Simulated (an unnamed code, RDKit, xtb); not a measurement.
**C2H10OSeSi2: ranking a sample of isomers**

Which of a sample of isomers of C2H10OSeSi2 is the most stable in the gas at 298.15 K, and what are its properties? The sample is small against all isomers, and the most stable one of this formula need not be in it.

The funnel: GFN2-xTB relaxations, single points with a density functional, relaxations at B3LYP-D3(BJ)/def2-SVP, harmonic vibrations (at GFN2-xTB), and a last energy at a higher level. All values are calculated.

## (1) Possible bonding patterns

Isomers were taken from a list of plausible structures; this is a sample, not all of them. That gives 10 candidates.

| label | SMILES | spin |
| --- | --- | --- |
| c218 | [SiH3]OCC[SiH2][SeH] | singlet |
| c230 | OCC[SiH2][Se][SiH3] | singlet |
| c512 | CO[SiH2][Se][SiH2]C | singlet |
| c602 | CCO[SiH2][Se][SiH3] | singlet |
| c618 | C[Se][C@@H]([SiH3])O[SiH3] | singlet |
| c639 | C[Se][Si@](C)(O)[SiH3] | singlet |
| c678 | CO[SiH2][SiH2][Se]C | singlet |
| c875 | CO[Si@H]([SeH])C[SiH3] | singlet |
| c907 | COC[SiH2][Se][SiH3] | singlet |
| c994 | C[SiH](C)O[SiH2][SeH] | singlet |

Candidates are built by distance geometry, with a force field where one applies, in up to four conformers (letters a to d).

Q: Predict the outcome of this search (final energies at CCSD(T)/def2-SVP + MP2/def2-TZVPP - MP2/def2-SVP).

| quantity | value |
| --- | --- |
| lowest structure found | C[SiH](C)O[SiH2][SeH], singlet |
| next finalist | CO[SiH2][Se][SiH2]C, singlet, 35.2 kcal/mol higher in G |
| share at equilibrium, among the finalists | 100.0 % |

The search ends on `C[SiH](C)O[SiH2][SeH]`. The margin of 35.2 kcal/mol over the next finalist is beyond the usual error of the last level; it says nothing of structures that weren't ranked. GFN2-xTB, HF/STO-3G, r2SCAN-D4/def2-SVP, B3LYP-D3(BJ)/def2-SVP, HF/def2-SVP and MP2/def2-SVP already put its bonding pattern lowest among the structures in one piece. 6 minima inside the window were never screened. The search is not exhaustive (a finite list of starts, one conformer a finalist), so a lower isomer can't be ruled out. Only 10 drawn patterns were tried, so whole families of isomers are missing, and the result ranks this sample alone. The lowest isomer need not be the one that is made and kept in a bottle, which depends on barriers.

One program was a development build of the unnamed code.
